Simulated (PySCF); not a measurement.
# SeF4: NMR shieldings, spin-spin couplings, relativistic core levels, part 2 of 2

PySCF 2.14.0. Atoms count from 0. The steps go on from the part before.

## 6. NMR shieldings (SeF4, F[Se@OH6](F)(F)F): PBE0/pcJ-1 Se:dyall-v2z, non-relativistic

What the job is given:

```
{"job": {"kind": "hnmr", "xc": "PBE0", "basis": {"default": "pcJ-1", "Se": "dyall-v2z"}, "rel": "nr"}, "charge": 0, "multiplicity": 1}
F      0.652679    -1.626918    -0.467025
Se     0.057581     0.048416    -0.507994
F     -0.569983     1.687261    -0.223665
F      1.168788     0.365512     0.753142
F     -1.275524    -0.508327     0.407509
```

Method: PBE0/pcJ-1 Se:dyall-v2z GIAO NMR shielding, non-relativistic, Gaussian nuclei, gas phase.

Standard output:

```text
non-relativistic SCF
coarse grid: 28536 points
cycle   1  E = -2799.9448823238  dE = -1.739e+01  |g| = 2.433e+00  |ddm| = 2.425e+00
cycle   2  E = -2799.3767756160  dE =  5.681e-01  |g| = 2.660e+00  |ddm| = 2.143e+00
cycle   3  E = -2800.1414214648  dE = -7.646e-01  |g| = 7.672e-01  |ddm| = 1.707e+00
cycle   4  E = -2800.2189309679  dE = -7.751e-02  |g| = 1.642e-01  |ddm| = 4.194e-01
cycle   5  E = -2800.2213391857  dE = -2.408e-03  |g| = 6.503e-02  |ddm| = 9.766e-02
cycle   6  E = -2800.2218784231  dE = -5.392e-04  |g| = 2.095e-02  |ddm| = 3.773e-02
cycle   7  E = -2800.2219276209  dE = -4.920e-05  |g| = 3.103e-03  |ddm| = 9.426e-03
cycle   8  E = -2800.2219293584  dE = -1.738e-06  |g| = 5.485e-04  |ddm| = 2.831e-03
final grid: 59496 points
cycle   9  E = -2800.2218440783  dE = -9.080e-08  |g| = 7.125e-04  |ddm| = 1.078e-03
cycle  10  E = -2800.2218439773  dE =  1.010e-07  |g| = 1.152e-03  |ddm| = 9.868e-04
cycle  11  E = -2800.2218441446  dE = -1.673e-07  |g| = 9.276e-05  |ddm| = 5.664e-04
cycle  12  E = -2800.2218441456  dE = -1.016e-09  |g| = 2.813e-05  |ddm| = 6.136e-05
converged SCF energy = -2800.2218441456
check of the scalar solution
cycle   1  E = -2800.2218441456  dE = -2.800e+03  |FDS-SDF| = 2.813e-05
cycle   2  E = -2800.2218441455  dE =  7.185e-11  |FDS-SDF| = 3.673e-05
converged, E = -2800.2218441455

Field gradients (au) and densities at the nuclei (bohr^-3)
atom        Vxx        Vyy        Vzz        centre      nuclear mean
  0 F     -0.7686    -1.0905     1.8591        445.019        444.993
  1 Se     0.7452     2.5336    -3.2789      26790.856      26770.478
  2 F     -0.7693    -1.0897     1.8590        445.018        444.992
  3 F     -1.0345    -1.6090     2.6436        445.138        445.112
  4 F     -1.0346    -1.6086     2.6432        445.138        445.112

Core orbital energies (eV)
atom   shell        mean    spread
  1 Se 1s       -12366.274   0.000
  1 Se 2s        -1589.371   0.000
  1 Se 3s         -220.860   0.000
  1 Se 4s          -27.864   0.000
  1 Se 2p        -1426.340   0.059
  1 Se 3p         -164.307   0.198
  1 Se 3d          -64.313   0.234

Shielding tensors (ppm)
atom      isotropic    diamagn.    paramagn.     s11        s22        s33       span
  0 F        93.60      475.18     -381.58     -80.11      82.68     278.22     358.33
  1 Se      589.18     2983.35    -2394.18     255.16     727.73     784.64     529.48
  2 F        93.98      475.21     -381.24     -79.33      83.16     278.10     357.42
  3 F       126.27      472.85     -346.58      -8.82      62.88     324.75     333.58
  4 F       126.43      472.85     -346.42      -8.48      63.04     324.73     333.20
```

Run time: 19 s. Hardware: 1 thread of Arm Neoverse V2, shared host; peak memory 0.93 GiB.

## 7. Spin-spin couplings (SeF₄, F[Se@OH6](F)(F)F): PBE0/pcJ-1 Se:dyall-v2z, non-relativistic

What the job is given:

```
{"job": {"kind": "hj", "xc": "PBE0", "basis": {"default": "pcJ-1", "Se": "dyall-v2z"}, "rel": "nr", "atoms": [1]}, "charge": 0, "multiplicity": 1}
F      0.652679    -1.626918    -0.467025
Se     0.057581     0.048416    -0.507994
F     -0.569983     1.687261    -0.223665
F      1.168788     0.365512     0.753142
F     -1.275524    -0.508327     0.407509
```

Method: PBE0/pcJ-1 Se:dyall-v2z indirect spin-spin coupling, non-relativistic, Gaussian nuclei, gas phase.

Standard output:

```text
non-relativistic SCF
coarse grid: 28536 points
cycle   1  E = -2799.9448823238  dE = -1.739e+01  |g| = 2.433e+00  |ddm| = 2.425e+00
cycle   2  E = -2799.3767756160  dE =  5.681e-01  |g| = 2.660e+00  |ddm| = 2.143e+00
cycle   3  E = -2800.1414214648  dE = -7.646e-01  |g| = 7.672e-01  |ddm| = 1.707e+00
cycle   4  E = -2800.2189309679  dE = -7.751e-02  |g| = 1.642e-01  |ddm| = 4.194e-01
cycle   5  E = -2800.2213391857  dE = -2.408e-03  |g| = 6.503e-02  |ddm| = 9.766e-02
cycle   6  E = -2800.2218784231  dE = -5.392e-04  |g| = 2.095e-02  |ddm| = 3.773e-02
cycle   7  E = -2800.2219276209  dE = -4.920e-05  |g| = 3.103e-03  |ddm| = 9.426e-03
cycle   8  E = -2800.2219293584  dE = -1.738e-06  |g| = 5.485e-04  |ddm| = 2.831e-03
final grid: 59496 points
cycle   9  E = -2800.2218440783  dE = -9.080e-08  |g| = 7.125e-04  |ddm| = 1.078e-03
cycle  10  E = -2800.2218439773  dE =  1.010e-07  |g| = 1.152e-03  |ddm| = 9.868e-04
cycle  11  E = -2800.2218441446  dE = -1.673e-07  |g| = 9.276e-05  |ddm| = 5.664e-04
cycle  12  E = -2800.2218441456  dE = -1.016e-09  |g| = 2.813e-05  |ddm| = 6.136e-05
converged SCF energy = -2800.2218441456
two-component SCF
cycle   1  E = -2800.2218441456  dE = -2.800e+03  |FDS-SDF| = 2.813e-05
cycle   2  E = -2800.2218441455  dE =  7.913e-11  |FDS-SDF| = 3.673e-05
converged, E = -2800.2218441455

Indirect spin-spin couplings
  i        j     bonds      J/Hz   K/1e19 T2/J   anisotropy/Hz
  1  77Se   0  19F    1     -392.57     -181.24      -793.4
  1  77Se   2  19F    1     -394.31     -182.03      -789.8
  1  77Se   3  19F    1    -1118.98     -516.59       476.2
  1  77Se   4  19F    1    -1119.79     -516.96       476.0
```

Run time: 35 s. Hardware: 1 thread of Arm Neoverse V2, shared host; peak memory 0.69 GiB.

## 8. NMR shieldings (SeF₄, F[Se@OH6](F)(F)F): PBE0/pcJ-1 Se:dyall-v2z, spin-free

What the job is given:

```
{"job": {"kind": "hnmr", "xc": "PBE0", "basis": {"default": "pcJ-1", "Se": "dyall-v2z"}, "rel": "sf"}, "charge": 0, "multiplicity": 1}
F      0.652679    -1.626918    -0.467025
Se     0.057581     0.048416    -0.507994
F     -0.569983     1.687261    -0.223665
F      1.168788     0.365512     0.753142
F     -1.275524    -0.508327     0.407509
```

With the program's defaults for keys left out, this is: PBE0/pcJ-1 Se:dyall-v2z GIAO NMR shielding, spin-free X2C, Gaussian nuclei, gas phase.

Standard output:

```text
spin-free SCF
coarse grid: 28536 points
cycle   1  E = -2828.6984200787  dE =  6.744e-01  |g| = 1.171e+00  |ddm| = 2.349e+00
cycle   2  E = -2828.2089128108  dE =  4.895e-01  |g| = 2.211e+00  |ddm| = 1.978e+00
cycle   3  E = -2828.9250988314  dE = -7.162e-01  |g| = 1.356e-01  |ddm| = 1.204e+00
cycle   4  E = -2828.9255370345  dE = -4.382e-04  |g| = 1.209e-01  |ddm| = 1.194e-01
cycle   5  E = -2828.9275773059  dE = -2.040e-03  |g| = 1.986e-02  |ddm| = 6.230e-02
cycle   6  E = -2828.9276094630  dE = -3.216e-05  |g| = 3.042e-03  |ddm| = 7.570e-03
cycle   7  E = -2828.9276106399  dE = -1.177e-06  |g| = 7.550e-04  |ddm| = 1.752e-03
final grid: 59496 points
cycle   8  E = -2828.9276585411  dE = -1.748e-07  |g| = 9.543e-04  |ddm| = 1.195e-03
cycle   9  E = -2828.9276584732  dE =  6.785e-08  |g| = 1.010e-03  |ddm| = 7.710e-04
cycle  10  E = -2828.9276585999  dE = -1.267e-07  |g| = 2.794e-04  |ddm| = 5.893e-04
cycle  11  E = -2828.9276586097  dE = -9.752e-09  |g| = 1.070e-04  |ddm| = 1.765e-04
cycle  12  E = -2828.9276586104  dE = -7.240e-10  |g| = 1.929e-05  |ddm| = 4.027e-05
converged SCF energy = -2828.9276586104
check of the scalar solution
cycle   1  E = -2828.9276586104  dE = -2.829e+03  |FDS-SDF| = 1.929e-05
cycle   2  E = -2828.9276586104  dE =  5.275e-11  |FDS-SDF| = 2.844e-05
converged, E = -2828.9276586104

Field gradients (au) and densities at the nuclei (bohr^-3)
atom        Vxx        Vyy        Vzz        centre      nuclear mean
  0 F     -0.7710    -1.0702     1.8412        449.769        449.750
  1 Se     0.6717     2.5409    -3.2126      36607.171      36558.914
  2 F     -0.7717    -1.0695     1.8412        449.769        449.750
  3 F     -1.0391    -1.6237     2.6628        449.901        449.881
  4 F     -1.0391    -1.6232     2.6624        449.901        449.881
without picture change
  1 Se                          -3.3306                     58362.757

Core orbital energies (eV)
atom   shell        mean    spread
  1 Se 1s       -12557.721   0.000
  1 Se 2s        -1633.584   0.000
  1 Se 3s         -228.180   0.000
  1 Se 4s          -28.065   0.000
  1 Se 2p        -1436.360   0.056
  1 Se 3p         -165.874   0.187
  1 Se 3d          -62.962   0.226

Shielding tensors (ppm)
atom      isotropic    diamagn.    paramagn.     s11        s22        s33       span
  0 F        87.56      475.35     -387.78     -82.98      69.66     276.01     358.99
  1 Se      541.24     2996.13    -2454.89     223.40     668.21     732.12     508.72
  2 F        87.94      475.38     -387.44     -82.21      70.14     275.88     358.09
  3 F       111.41      473.05     -361.64     -27.36      38.71     322.87     350.24
  4 F       111.57      473.06     -361.48     -27.00      38.88     322.84     349.85
```

Run time: 21 s. Hardware: 1 thread of Arm Neoverse V2, shared host; peak memory 0.94 GiB.

## 9. Spin-spin couplings (SeF₄, F[Se@OH6](F)(F)F): PBE0/pcJ-1 Se:dyall-v2z, spin-free

What the job is given:

```
{"job": {"kind": "hj", "xc": "PBE0", "basis": {"default": "pcJ-1", "Se": "dyall-v2z"}, "rel": "sf", "atoms": [1]}, "charge": 0, "multiplicity": 1}
F      0.652679    -1.626918    -0.467025
Se     0.057581     0.048416    -0.507994
F     -0.569983     1.687261    -0.223665
F      1.168788     0.365512     0.753142
F     -1.275524    -0.508327     0.407509
```

Level: PBE0/pcJ-1 Se:dyall-v2z indirect spin-spin coupling, X2C without spin-orbit coupling, Gaussian nuclei, gas phase.

Standard output:

```text
spin-free SCF
coarse grid: 28536 points
cycle   1  E = -2828.6984200787  dE =  6.744e-01  |g| = 1.171e+00  |ddm| = 2.349e+00
cycle   2  E = -2828.2089128108  dE =  4.895e-01  |g| = 2.211e+00  |ddm| = 1.978e+00
cycle   3  E = -2828.9250988314  dE = -7.162e-01  |g| = 1.356e-01  |ddm| = 1.204e+00
cycle   4  E = -2828.9255370345  dE = -4.382e-04  |g| = 1.209e-01  |ddm| = 1.194e-01
cycle   5  E = -2828.9275773059  dE = -2.040e-03  |g| = 1.986e-02  |ddm| = 6.230e-02
cycle   6  E = -2828.9276094630  dE = -3.216e-05  |g| = 3.042e-03  |ddm| = 7.570e-03
cycle   7  E = -2828.9276106399  dE = -1.177e-06  |g| = 7.550e-04  |ddm| = 1.752e-03
final grid: 59496 points
cycle   8  E = -2828.9276585411  dE = -1.748e-07  |g| = 9.543e-04  |ddm| = 1.195e-03
cycle   9  E = -2828.9276584732  dE =  6.785e-08  |g| = 1.010e-03  |ddm| = 7.710e-04
cycle  10  E = -2828.9276585999  dE = -1.267e-07  |g| = 2.794e-04  |ddm| = 5.893e-04
cycle  11  E = -2828.9276586097  dE = -9.752e-09  |g| = 1.070e-04  |ddm| = 1.765e-04
cycle  12  E = -2828.9276586104  dE = -7.240e-10  |g| = 1.929e-05  |ddm| = 4.027e-05
converged SCF energy = -2828.9276586104
two-component SCF
cycle   1  E = -2828.9276586105  dE = -2.829e+03  |FDS-SDF| = 1.929e-05
cycle   2  E = -2828.9276586105  dE =  5.684e-11  |FDS-SDF| = 2.844e-05
converged, E = -2828.9276586105

Indirect spin-spin couplings
  i        j     bonds      J/Hz   K/1e19 T2/J   anisotropy/Hz
  1  77Se   0  19F    1     -276.64     -127.72      -912.7
  1  77Se   2  19F    1     -278.71     -128.67      -908.6
  1  77Se   3  19F    1    -1096.08     -506.02       545.4
  1  77Se   4  19F    1    -1096.98     -506.43       545.2
```

Wall time 41 s (1 thread of Arm Neoverse V2, shared host); peak memory 0.73 GiB.

## 10. Shieldings side by side

```
                                              run    Se1     F3     F4    F2    F0  time
      step 3, PBE0/pcJ-1 Se:dyall-v2z, spin–orbit  723.3  124.7  124.8  99.8  99.4  64 s
step 6, PBE0/pcJ-1 Se:dyall-v2z, non-relativistic  589.2  126.3  126.4  94.0  93.6  19 s
       step 8, PBE0/pcJ-1 Se:dyall-v2z, spin-free  541.2  111.4  111.6  87.9  87.6  21 s
```

## 11. Summary of results

This closing draws on all 2 parts.

| quantity | value |
| --- | --- |
| point group | C2v |
| rotational constants (main isotopes) | 5.19, 3.34, 2.74 GHz |
| energy from spin-orbit coupling (step 3, PBE0/pcJ-1 Se:dyall-v2z, spin–orbit) | -0.0642 Eh |
| shieldings (step 3, PBE0/pcJ-1 Se:dyall-v2z, spin–orbit) | F0 99.4, Se1 723.3, F2 99.8, F3 124.7, F4 124.8 ppm |
| energy from spin-orbit coupling (step 4, PBE0/pcJ-1 Se:dyall-v2z, spin–orbit) | -0.0642 Eh |
| largest reduced coupling (step 4, PBE0/pcJ-1 Se:dyall-v2z, spin–orbit) | Se1–F4: J = -1041.5 Hz, K = -481·10¹⁹ T²/J |
| Se1 3d5/2 binding energy (step 5, PBE0/pcJ-1 Se:dyall-v2z, spin–orbit) | 68.6 eV, 3d3/2 69.4 eV |
| energy from spin-orbit coupling (step 5, PBE0/pcJ-1 Se:dyall-v2z, spin–orbit) | -0.0642 Eh |
| shieldings (step 6, PBE0/pcJ-1 Se:dyall-v2z, non-relativistic) | F0 93.6, Se1 589.2, F2 94.0, F3 126.3, F4 126.4 ppm |
| largest reduced coupling (step 7, PBE0/pcJ-1 Se:dyall-v2z, non-relativistic) | Se1–F4: J = -1119.8 Hz, K = -517·10¹⁹ T²/J |
| shieldings (step 8, PBE0/pcJ-1 Se:dyall-v2z, spin-free) | F0 87.6, Se1 541.2, F2 87.9, F3 111.4, F4 111.6 ppm |
| largest reduced coupling (step 9, PBE0/pcJ-1 Se:dyall-v2z, spin-free) | Se1–F4: J = -1097.0 Hz, K = -506·10¹⁹ T²/J |

Over 10 steps the energy fell by 0.429 eV; of the close pairs, Se1–F3 changed most, 1.812 to 1.710 Å. No frequency check was run at this level, so the end point may be a saddle. In step 3, Se1 has the widest tensor, 573 ppm. Se1 moves most between the runs, by 182 ppm; the labels say what changes from run to run.
